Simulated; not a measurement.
# HfSiW: one candidate structure, part 2 of 3

Aim: relax HfSiW from this start, LaSF type (P4/nmm, No. 129), and see where it ends.

DFT PBE, scalar-relativistic, plane waves, PAW. Earlier steps stand in the parts before.

### Step 3. A loose first relaxation

input.yaml

```yaml
crystal:
  lattice:
    - [3.7879395017, 0.0, 0.0]
    - [0.0, 3.7879395017, 0.0]
    - [0.0, 0.0, 6.5351754902]
  atoms:
    - { symbol: Hf, position: [0.5, 0.0, 0.2305] }
    - { symbol: Hf, position: [0.0, 0.5, 0.7695] }
    - { symbol: Si, position: [0.5, 0.0, 0.648] }
    - { symbol: Si, position: [0.0, 0.5, 0.352] }
    - { symbol: W, position: [0.0, 0.0, 0.0] }
    - { symbol: W, position: [0.5, 0.5, 0.0] }
basis:
  ecutwfc: 420
kpoints:
  mp_grid: { grid: [4, 4, 4] }
hamiltonian:
  xc: pbe
scf:
  occupations: { method: gaussian, width: 0.1 }
  lower_state_search: "off"
output:
  forces: true
  stress: true
  eigenvalues: true
relax:
  adjacent_minimum: "off"
  f_tol: 0.04
  max_steps: 70
  cell: { stress_tol: 0.4 }
```

The run is started by

```
$ dft run input.yaml --threads 1 --pin off --max-ram 2560MiB --backend cpu --events-out ev --progress --plain --runs-dir out
```

Standard output:

```text
Warning: RAYON_NUM_THREADS=1 ignored (pool sized by the plan → 1); use --threads N
Engine: dft, aarch64-unknown-linux-gnu
Pseudopotentials: kind: paw
Pseudopotential: Hf, paw, valence charge 26, recommended cutoff 420 eV (normal), Hf.paw
Pseudopotential: Si, paw, valence charge 4, recommended cutoff 420 eV (normal), Si.paw
Pseudopotential: W, paw, valence charge 14, recommended cutoff 420 eV (normal), W.paw
Functional definition: PBE
  parameter kappa = 0.804
  parameter beta = 0.06672455060314922
  exchange = pbe_x(kappa = kappa, mu = beta*pi^2/3)
  correlation = pbe_c(beta = beta)
Crystal: 6 atoms, lattice volume = 93.770 Å³
Basis set: ecut = 420 eV, 1821 PW (Γ), exchange–correlation on 54×54×90 points (8 copies of the dense FFT grid, shifted against one another)
Bands: 53, of which v1, the nominal top of the filled ones, is band 44 counted from 1 (43 counted from 0)
Symmetry: 16 space group operations
Space group: P4/nmm (ITA 129), of the structure as read, at distance tolerance 4.5e-5 Å
k-points: 18 of 64
Non-local potential: Hf, projectors of the file, l = 0: 3, l = 1: 2, l = 2: 2, l = 3: 3
Non-local potential: Si, projectors of the file, l = 0: 2, l = 1: 2, l = 2: 2
Non-local potential: W, projectors of the file, l = 0: 3, l = 1: 2, l = 2: 2, l = 3: 1
PAW form: soft (Blöchl's): semilocal exchange-correlation on the pseudo side does not see the compensation charge
PAW one-centre angular grid: Hf, 590 points (default); XC on 64 Gauss nodes
PAW one-centre angular grid: Si, 110 points (default); XC on 64 Gauss nodes
PAW one-centre angular grid: W, 590 points (default); XC on 64 Gauss nodes
Initial density: superposition of atomic densities (neutral atoms: chi_scale 0, normalization atom), corrected by the library's trained network
Initial wavefunctions: pseudopotential atomic-orbital guess
Functional: x = pbe(κ = 0.804, μ = 0.2195149727645171), c = pbe(β = 0.06672455060314922)
SCF iter   1: F=—  HF=-53474.883238 eV  |F-HF|=—  |Δ(HF+E_count)|=         —  Δρ=7.22e-3  dr2=1.27e-1  ethr=1.77e-3  ⟨swp⟩=5.7  Hψ=3359  notcnv=0
preconditioner: auto → Kerker (q_TF=auto, 2.700 Å⁻¹)  [metal: Δε(μ)=0.055 eV  Ē_g=13.657 eV  σ=0.100 eV  W_gap=0.29  n_scr=36 (ndim 8)  ℏωp=31.6 eV  f_vac=0.000  D(μ)=6.27/eV (n_scr^D=66)]
SCF iter   2: F=—  HF=-53474.870401 eV  |F-HF|=—  |Δ(HF+E_count)|=   1.28e-2  Δρ=4.09e-3  dr2=4.52e-2  ethr=1.45e-4  ⟨swp⟩=1.0  Hψ=1098  notcnv=0
SCF iter   3: F=—  HF=-53474.866711 eV  |F-HF|=—  |Δ(HF+E_count)|=   3.69e-3  Δρ=9.23e-4  dr2=1.24e-3  ethr=5.14e-5  ⟨swp⟩=2.1  Hψ=1147  notcnv=0
SCF iter   4: F=—  HF=-53474.866280 eV  |F-HF|=—  |Δ(HF+E_count)|=   4.31e-4  Δρ=5.26e-4  dr2=3.84e-4  ethr=1.41e-6  ⟨swp⟩=2.0  Hψ=1672  notcnv=0
SCF iter   5: F=—  HF=-53474.866122 eV  |F-HF|=—  |Δ(HF+E_count)|=   1.57e-4  Δρ=2.01e-4  dr2=7.23e-5  ethr=4.36e-7  ⟨swp⟩=2.1  Hψ=1452  notcnv=0
SCF iter   6: F=—  HF=-53474.866104 eV  |F-HF|=—  |Δ(HF+E_count)|=   1.86e-5  Δρ=6.09e-5  dr2=5.14e-6  ethr=8.22e-8  ⟨swp⟩=2.0  Hψ=1116  notcnv=0
SCF iter   7: F=—  HF=-53474.866104 eV  |F-HF|=—  |Δ(HF+E_count)|=   6.48e-8  Δρ=1.38e-5  dr2=1.76e-7  ethr=5.84e-9  ⟨swp⟩=2.1  Hψ=1166  notcnv=0
SCF iter   8: F=-53474.866104 eV  HF=-53474.866104 eV  |F-HF|=2.30e-9  |Δ(HF+E_count)|=   3.10e-8  Δρ=2.84e-6  dr2=6.10e-9  ethr=1.14e-10  ⟨swp⟩=9.4  Hψ=3765  notcnv=0
SCF 1 converged in 8 iterations: F = -53474.866104 eV  dr2 = 6.10e-9
relax step   1: F+E_penalty+E_count = -53474.86610392 eV  Δ(F+E_penalty+E_count) = +0.000e0 eV  max|allowed force component| = 1.173e1 eV/Å  Δτ_max = 0.0000 Å  P = +57.970 GPa  Ω = 93.770 Å³  (8 SCF iters, dr2 threshold 1.00e-7 eV, accepted)
Crystal: 6 atoms, lattice volume = 102.261 Å³
Basis set: ecut = 420 eV, 2031 PW (Γ), exchange–correlation on 54×54×90 points (8 copies of the dense FFT grid, shifted against one another)
Initial density: handed on by an earlier stage of this run
Initial wavefunctions: those handed on with the density
SCF iter   1: F=—  HF=-53482.152721 eV  |F-HF|=—  |Δ(HF+E_count)|=         —  Δρ=4.57e-2  dr2=1.35e1  ethr=3.10e-3  ⟨swp⟩=9.0  Hψ=3672  notcnv=0
preconditioner: auto → Kerker (q_TF=auto, 2.661 Å⁻¹)  [metal: Δε(μ)=0.037 eV  Ē_g=9.585 eV  σ=0.100 eV  W_gap=0.21  n_scr=36 (ndim 8)  ℏωp=27.5 eV  f_vac=0.000  D(μ)=5.66/eV (n_scr^D=46)]
SCF iter   2: F=—  HF=-53481.220884 eV  |F-HF|=—  |Δ(HF+E_count)|=   9.32e-1  Δρ=2.69e-2  dr2=5.14e0  ethr=3.10e-3  ⟨swp⟩=2.6  Hψ=1244  notcnv=0  defer=44
SCF iter   3: F=—  HF=-53480.733302 eV  |F-HF|=—  |Δ(HF+E_count)|=   4.88e-1  Δρ=7.14e-3  dr2=6.28e-2  ethr=3.10e-3  ⟨swp⟩=3.1  Hψ=1631  notcnv=0  defer=44
SCF iter   4: F=—  HF=-53480.654549 eV  |F-HF|=—  |Δ(HF+E_count)|=   7.88e-2  Δρ=3.56e-3  dr2=1.97e-2  ethr=7.14e-5  ⟨swp⟩=2.2  Hψ=1919  notcnv=0  defer=40
SCF iter   5: F=—  HF=-53480.651215 eV  |F-HF|=—  |Δ(HF+E_count)|=   3.33e-3  Δρ=1.27e-3  dr2=5.19e-3  ethr=2.24e-5  ⟨swp⟩=2.1  Hψ=1676  notcnv=0  defer=40
SCF iter   6: F=—  HF=-53480.650133 eV  |F-HF|=—  |Δ(HF+E_count)|=   1.08e-3  Δρ=4.67e-4  dr2=3.88e-4  ethr=5.90e-6  ⟨swp⟩=2.0  Hψ=1407  notcnv=0  defer=40
SCF iter   7: F=—  HF=-53480.649998 eV  |F-HF|=—  |Δ(HF+E_count)|=   1.36e-4  Δρ=1.29e-4  dr2=1.71e-5  ethr=4.40e-7  ⟨swp⟩=2.0  Hψ=1470  notcnv=0  defer=41
SCF iter   8: F=—  HF=-53480.649999 eV  |F-HF|=—  |Δ(HF+E_count)|=   9.23e-7  Δρ=3.79e-5  dr2=1.49e-6  ethr=1.95e-8  ⟨swp⟩=2.0  Hψ=1599  notcnv=0  defer=41
SCF iter   9: F=-53480.649998 eV  HF=-53480.649998 eV  |F-HF|=5.09e-8  |Δ(HF+E_count)|=   1.28e-6  Δρ=7.22e-6  dr2=4.53e-8  ethr=6.82e-10  ⟨swp⟩=12.3  Hψ=4911  notcnv=0
SCF 2 converged in 9 iterations: F = -53480.649998 eV  dr2 = 4.53e-8
relax step   2: F+E_penalty+E_count = -53480.64999754 eV  Δ(F+E_penalty+E_count) = -5.784e0 eV  max|allowed force component| = 6.145e0 eV/Å  Δτ_max = 0.1940 Å  P = +22.656 GPa  Ω = 102.261 Å³  energy of the carried Pulay correction = -5.127e-3 eV  (9 SCF iters, dr2 threshold 6.00e-7 eV, accepted)
Crystal: 6 atoms, lattice volume = 105.272 Å³
Basis set: ecut = 420 eV, 2087 PW (Γ), exchange–correlation on 54×54×90 points (8 copies of the dense FFT grid, shifted against one another)
SCF iter   1: F=—  HF=-53484.636820 eV  |F-HF|=—  |Δ(HF+E_count)|=         —  Δρ=3.74e-2  dr2=9.12e0  ethr=3.10e-3  ⟨swp⟩=8.8  Hψ=3735  notcnv=0
preconditioner: auto → Kerker (q_TF=auto, 2.648 Å⁻¹)  [metal: Δε(μ)=0.021 eV  Ē_g=9.683 eV  σ=0.100 eV  W_gap=0.12  n_scr=36 (ndim 8)  ℏωp=27.1 eV  f_vac=0.000  D(μ)=4.21/eV (n_scr^D=36)]
SCF iter   2: F=—  HF=-53483.972846 eV  |F-HF|=—  |Δ(HF+E_count)|=   6.64e-1  Δρ=2.20e-2  dr2=3.47e0  ethr=3.10e-3  ⟨swp⟩=2.4  Hψ=1218  notcnv=0  defer=42
preconditioner: auto → Resta (q_TF=auto, 2.648 Å⁻¹)  ε∞=8.9  [insulator: Δε(μ)=0.127 eV  Ē_g=9.639 eV  σ=0.100 eV  W_gap=0.61  n_scr=36 (ndim 8)  ℏωp=27.1 eV  f_vac=0.000  D(μ)=4.06/eV (n_scr^D=36)  ε∞_Penn≈8.9]
SCF iter   3: F=—  HF=-53483.582801 eV  |F-HF|=—  |Δ(HF+E_count)|=   3.90e-1  Δρ=4.16e-3  dr2=2.41e-2  ethr=3.10e-3  ⟨swp⟩=3.1  Hψ=1313  notcnv=0  defer=42
SCF iter   4: F=—  HF=-53483.579930 eV  |F-HF|=—  |Δ(HF+E_count)|=   2.87e-3  Δρ=1.48e-3  dr2=3.71e-3  ethr=2.73e-5  ⟨swp⟩=2.1  Hψ=1895  notcnv=0  defer=43
SCF iter   5: F=—  HF=-53483.576502 eV  |F-HF|=—  |Δ(HF+E_count)|=   3.43e-3  Δρ=5.31e-4  dr2=7.54e-4  ethr=4.22e-6  ⟨swp⟩=2.2  Hψ=1797  notcnv=0  defer=43
SCF iter   6: F=—  HF=-53483.576295 eV  |F-HF|=—  |Δ(HF+E_count)|=   2.07e-4  Δρ=2.44e-4  dr2=8.43e-5  ethr=8.57e-7  ⟨swp⟩=2.0  Hψ=1469  notcnv=0  defer=43
SCF iter   7: F=—  HF=-53483.576249 eV  |F-HF|=—  |Δ(HF+E_count)|=   4.59e-5  Δρ=5.39e-5  dr2=3.57e-6  ethr=9.58e-8  ⟨swp⟩=2.1  Hψ=1405  notcnv=0  defer=43
SCF iter   8: F=-53483.576249 eV  HF=-53483.576249 eV  |F-HF|=2.12e-7  |Δ(HF+E_count)|=   5.93e-7  Δρ=1.05e-5  dr2=1.12e-7  ethr=6.82e-10  ⟨swp⟩=12.4  Hψ=5108  notcnv=0
SCF 3 converged in 8 iterations: F = -53483.576249 eV  dr2 = 1.12e-7
relax step   3: F+E_penalty+E_count = -53483.57624917 eV  Δ(F+E_penalty+E_count) = -2.926e0 eV  max|allowed force component| = 3.558e0 eV/Å  Δτ_max = 0.1909 Å  P = +6.653 GPa  Ω = 105.272 Å³  energy of the carried Pulay correction = -6.841e-3 eV  (8 SCF iters, dr2 threshold 6.00e-7 eV, accepted)
[... 11 lines left out ...]
relax step   4: F+E_penalty+E_count = -53485.59718894 eV  Δ(F+E_penalty+E_count) = -2.021e0 eV  max|allowed force component| = 2.334e0 eV/Å  Δτ_max = 0.1963 Å  P = +0.374 GPa  Ω = 104.722 Å³  energy of the carried Pulay correction = -6.531e-3 eV  (8 SCF iters, dr2 threshold 6.00e-7 eV, accepted)
[... 14 lines left out ...]
relax step   5: F+E_penalty+E_count = -53486.80074814 eV  Δ(F+E_penalty+E_count) = -1.204e0 eV  max|allowed force component| = 4.843e-1 eV/Å  Δτ_max = 0.1957 Å  P = +0.109 GPa  Ω = 102.619 Å³  energy of the carried Pulay correction = -5.334e-3 eV  (8 SCF iters, dr2 threshold 6.00e-7 eV, accepted)
[... 12 lines left out ...]
relax step   6: F+E_penalty+E_count = -53486.90497031 eV  Δ(F+E_penalty+E_count) = -1.042e-1 eV  max|allowed force component| = 4.271e-1 eV/Å  Δτ_max = 0.0569 Å  P = -3.459 GPa  Ω = 104.508 Å³  energy of the carried Pulay correction = -6.411e-3 eV  (7 SCF iters, dr2 threshold 6.00e-7 eV, accepted)
[... 13 lines left out ...]
relax step   7: F+E_penalty+E_count = -53486.95704524 eV  Δ(F+E_penalty+E_count) = -5.207e-2 eV  max|allowed force component| = 6.635e-2 eV/Å  Δτ_max = 0.0330 Å  P = +1.212 GPa  Ω = 101.643 Å³  energy of the carried Pulay correction = -4.769e-3 eV  (8 SCF iters, dr2 threshold 6.00e-7 eV, accepted)
[... 11 lines left out ...]
relax step   8: F+E_penalty+E_count = -53486.95945388 eV  Δ(F+E_penalty+E_count) = -2.409e-3 eV  max|allowed force component| = 1.529e-2 eV/Å  Δτ_max = 0.0025 Å  P = +0.012 GPa  Ω = 102.234 Å³  energy of the carried Pulay correction = -5.112e-3 eV  (6 SCF iters, dr2 threshold 6.00e-7 eV, accepted)
Basis set: ecut = 420 eV, 2007 PW (Γ), exchange–correlation on 54×54×96 points (8 copies of the dense FFT grid, shifted against one another)
Initial wavefunctions: pseudopotential atomic-orbital guess (no wavefunctions were taken with the density)
iter 1 solved again at ethr=1.75e-8 eV; its pass at ethr=3.10e-3 eV (dr2=1.54e-5 eV) is discarded
SCF iter   1: F=—  HF=-53486.963841 eV  |F-HF|=—  |Δ(HF+E_count)|=         —  Δρ=2.34e-4  dr2=4.81e-6  ethr=1.75e-8  ⟨swp⟩=3.3  Hψ=6561  notcnv=0
preconditioner: auto → Resta (q_TF=auto, 2.661 Å⁻¹)  ε∞=8.5  [insulator: Δε(μ)=0.107 eV  Ē_g=10.029 eV  σ=0.100 eV  W_gap=0.52  n_scr=38 (ndim 8)  ℏωp=27.5 eV  f_vac=0.000  D(μ)=2.96/eV (n_scr^D=16)  ε∞_Penn≈8.5]
SCF iter   2: F=—  HF=-53486.963826 eV  |F-HF|=—  |Δ(HF+E_count)|=   1.49e-5  Δρ=1.21e-4  dr2=1.29e-6  ethr=5.47e-9  ⟨swp⟩=2.4  Hψ=1632  notcnv=0
SCF iter   3: F=—  HF=-53486.963841 eV  |F-HF|=—  |Δ(HF+E_count)|=   1.46e-5  Δρ=2.12e-5  dr2=1.31e-7  ethr=1.46e-9  ⟨swp⟩=2.0  Hψ=1632  notcnv=0
SCF iter   4: F=—  HF=-53486.963841 eV  |F-HF|=—  |Δ(HF+E_count)|=   7.33e-8  Δρ=3.73e-6  dr2=5.70e-9  ethr=1.49e-10  ⟨swp⟩=2.1  Hψ=1707  notcnv=0
iter 5 did not close the SCF: its close was put off for the readings that it lacked (scf_convergence_deferred on its scf_iter line)
SCF iter   5: F=-53486.963841 eV  HF=-53486.963841 eV  |F-HF|=6.55e-11  |Δ(HF+E_count)|=   5.00e-9  Δρ=5.22e-7  dr2=2.06e-10  ethr=6.47e-12  ⟨swp⟩=2.0  Hψ=1706  notcnv=0
SCF iter   6: F=-53486.963841 eV  HF=-53486.963841 eV  |F-HF|=2.91e-11  |Δ(HF+E_count)|=  1.46e-11  Δρ=1.32e-7  dr2=1.51e-11  ethr=1.00e-12  ⟨swp⟩=2.4  Hψ=2819  notcnv=0
SCF 9 converged in 6 iterations: F = -53486.963841 eV  dr2 = 1.51e-11
relax step   9: F+E_penalty+E_count = -53486.96384060 eV  Δ(F+E_penalty+E_count) = -4.387e-3 eV  max|allowed force component| = 1.411e-2 eV/Å  Δτ_max = 0.0000 Å  P = -0.004 GPa  Ω = 102.234 Å³  stress off target by 2.55e-2 GPa  SCF on the basis re-selected at this cell (its energy is not comparable with the rows above)  (6 SCF iters)
basis re-selected at this cell: Δ(F+E_penalty+E_count) = -4.387e-3 eV, ΔP = -0.016 GPa vs the last step (what re-selecting the basis moved, of the pressure what is left beyond the Pulay correction that the steps carried, after the strain that the cell walked since its last selection, with what the two solves' SCF thresholds leave and, on support functions, any second-order correction that the steps lacked; it is no measure of the basis error at this ecutwfc). The dense FFT grid was sized anew with the basis: this SCF ran on 27×27×48 points, the steps before it on 27×27×45, so part of this shift can come from that change (see relax.cell in the input reference). This SCF's stress stands 2.55e-2 GPa from its target on what of the cell is left free (relax.cell.stress_tol is 4.00e-1 GPa) and its largest allowed force component is 1.41e-2 eV/Å (relax.f_tol is 4.00e-2 eV/Å): within both
SCF converged after 6 iterations
Free energy (F): -53486.963841 eV
Harris-Foulkes:  -53486.963841 eV  (|F-HF|=2.91e-11)
Internal energy: -53486.949056 eV  (E = F + TS)
E sigma→0 (E₀):  -53486.956448 eV
Entropy (-TS):   -0.014785 eV (-2.464 meV/atom)
Fermi energy:    18.728135 eV
--- Per-component energies (eV) ---
  E_band       = -168.345775
  E_kinetic    = 1832.085308
  E_local      = -12947.413967  (includes V_loc(G=0)·N_el)
  E_nonlocal   = -2435.916917
  E_hartree    = 5947.768299
  E_xc         = -1246.666035
  E_vxc        = -1106.923636  (∫ρ·V_xc dr)
  E_paw        = -32004.610044  (= ΣΔE_a)
  E_vpaw       = 2594.287045  (= ΣTr[D̂ρ^β])
  E_aug_tail   = -0.000103  (compensation charges beyond the density's cutoff)
  E_ewald      = -12632.195597
  E_smearing   = -0.014785  (= −TS)
  E_closure    = -0.000000  (closes the sum)
  Σ components = -53486.963841   (vs F -53486.963841, Δ=0.00e0)
--- Forces (eV/Å), atoms counted from 1 ---
  atom   1  Hf     0.00000000     0.00000000    -0.01410683
  atom   2  Hf    -0.00000000    -0.00000000     0.01410683
  atom   3  Si    -0.00000000    -0.00000000     0.00403060
  atom   4  Si     0.00000000     0.00000000    -0.00403060
  atom   5  W     -0.00000000     0.00000000     0.00000000
  atom   6  W      0.00000000    -0.00000000    -0.00000000
  max |Σ_I F_I| component: 2.69e-17 eV/Å
--- Stress (GPa, compression-positive) ---
       -0.018818      -0.000000       0.000000
       -0.000000      -0.018818       0.000000
        0.000000       0.000000       0.025539
  P = ⅓ Tr σ = -0.0040 GPa (-0.040 kbar)
--- Band table (eV; the first three rows and the last of 18) ---
  k-point 0: bands = ["-55.4475", "-55.2863", "-43.2164", "-43.1984", "-20.1488", "-20.1488", "-19.7847", "-19.5160", "-19.1780", "-19.1780", "-11.9377", "-11.9375", "-11.9375", "-11.8205", "-11.8205", "-11.7901", "6.7841", "6.7841", "6.7885", "6.7885", "6.7920", "6.8012", "6.8047", "6.8112", "6.8197", "6.8197", "6.8212", "6.8249", "6.8249", "6.8322", "7.6413", "9.6320", "11.8182", "13.0517", "14.5250", "14.6449", "14.6449", "15.8726", "16.2088", "16.2277", "18.0712", "18.0712", "18.4764", "19.2196", "19.2196", "19.9534", "20.1292", "20.3223", "21.0658", "21.0658", "21.1435", "21.4255", "21.4255"]
  k-point 1: bands = ["-55.4475", "-55.2863", "-43.2164", "-43.1984", "-20.1488", "-20.1488", "-19.7847", "-19.5160", "-19.1780", "-19.1780", "-11.9379", "-11.9379", "-11.9338", "-11.8201", "-11.8201", "-11.7943", "6.7840", "6.7840", "6.7884", "6.7884", "6.7950", "6.8020", "6.8049", "6.8113", "6.8202", "6.8202", "6.8203", "6.8246", "6.8246", "6.8320", "7.8325", "9.2902", "11.9679", "12.8631", "14.5275", "14.6874", "14.6874", "16.0936", "16.2911", "16.4523", "17.7169", "17.8631", "17.8631", "19.3369", "19.3369", "19.8674", "20.4571", "20.6444", "20.6444", "21.1848", "21.2617", "21.9749", "21.9749"]
  k-point 2: bands = ["-55.4475", "-55.2863", "-43.2164", "-43.1984", "-20.1488", "-20.1488", "-19.7847", "-19.5160", "-19.1780", "-19.1780", "-11.9383", "-11.9383", "-11.9296", "-11.8196", "-11.8196", "-11.7988", "6.7839", "6.7839", "6.7883", "6.7883", "6.7974", "6.8028", "6.8051", "6.8114", "6.8193", "6.8207", "6.8207", "6.8242", "6.8242", "6.8318", "8.1657", "8.8193", "12.3455", "12.4307", "14.5299", "14.7327", "14.7327", "16.4974", "16.5640", "16.7201", "16.7556", "17.6687", "17.6687", "19.6099", "19.6099", "19.7933", "20.1492", "20.1492", "21.0985", "21.3686", "21.9065", "21.9303", "22.5878"]
  k-point 17: bands = ["-55.3660", "-55.3660", "-43.2040", "-43.2040", "-20.3032", "-20.3032", "-19.6443", "-19.6443", "-19.0758", "-19.0758", "-12.0290", "-12.0290", "-11.8677", "-11.8677", "-11.8500", "-11.8500", "6.7873", "6.7873", "6.7968", "6.7968", "6.8034", "6.8034", "6.8083", "6.8083", "6.8206", "6.8206", "6.8209", "6.8209", "6.8230", "6.8230", "10.1704", "10.1704", "12.9546", "12.9546", "15.1020", "15.1020", "15.7385", "15.7385", "15.7757", "15.7757", "15.9963", "15.9963", "17.5130", "17.5130", "19.2739", "19.2739", "21.0001", "21.0001", "21.4060", "21.4060", "22.3745", "22.3745", "22.9185"]
--- Relaxed structure (8 steps of the walk, 8 accepted, 1 SCFs on fresh bases) ---
  F+E_penalty+E_count = -53486.96384060 eV   max|allowed force component| = 1.411e-2 eV/Å   (the final SCF, on the basis selected at the relaxed cell)
  cell:  # Å, volume = 102.2340 Å³
    - [3.78035224618756, -5.620269269205011e-34, 1.445197251089995e-33]
    - [8.028956098864303e-35, 3.78035224618756, -2.8101346346025057e-34]
    - [4.986715855217173e-33, -4.848209159616851e-34, 7.153699781849461]
  atoms:
    - { symbol: Hf, position: [0.5, -2.0178607560539134e-34, 0.35716962372716876] }
    - { symbol: Hf, position: [-1.5211124562367178e-33, 0.5, 0.6428303762728312] }
    - { symbol: Si, position: [0.5, 1.7954194128668673e-34, 0.7379805340955741] }
    - { symbol: Si, position: [2.18485981573659e-33, 0.5, 0.2620194659044257] }
    - { symbol: W, position: [-6.4388627649033615e-34, -5.561033579676137e-35, 7.078508107714052e-19] }
    - { symbol: W, position: [0.5, 0.5, 7.078508107714052e-19] }
```

Wall time 57 s (1 thread of Arm Neoverse V2, shared host); peak memory 0.42 GiB.

Step by step:

| step | E - E(step 1) (eV/cell) | largest force component (eV/Å) | pressure (GPa) | volume (Å³) |
| --- | --- | --- | --- | --- |
| 1 | 0.0000 | 11.7254 | 57.97 | 93.77 |
| 2 | -5.7839 | 6.1452 | 22.66 | 102.26 |
| 3 | -8.7101 | 3.5584 | 6.65 | 105.27 |
| 4 | -10.7311 | 2.3339 | 0.37 | 104.72 |
| 5 | -11.9346 | 0.4843 | 0.11 | 102.62 |
| 6 | -12.0389 | 0.4271 | -3.46 | 104.51 |
| 7 | -12.0909 | 0.0664 | 1.21 | 101.64 |
| 8 | -12.0934 | 0.0153 | 0.01 | 102.23 |
| 9 | -12.0977 | 0.0141 | 0.00 | 102.23 |

Step 1 is the start. Step 9 repeats the geometry before it on a plane-wave basis chosen anew for that cell, so its energy need not be comparable with the rows above.

|  | before | after | change |
| --- | --- | --- | --- |
| a (Å) | 3.788 | 3.780 | -0.2 % |
| b (Å) | 3.788 | 3.780 | -0.2 % |
| c (Å) | 6.535 | 7.154 | +9.5 % |
| volume (Å³/atom) | 15.63 | 17.04 | +9.0 % |
| shortest distance (Å) | 2.420 | 2.662 | +10.0 % |
| space group (0.01 Å) | P4/nmm | P4/nmm | same |

The run keeps the 16 symmetry operations of the start, so it could not have lowered the symmetry.

(Continued in part 3 of 3.)
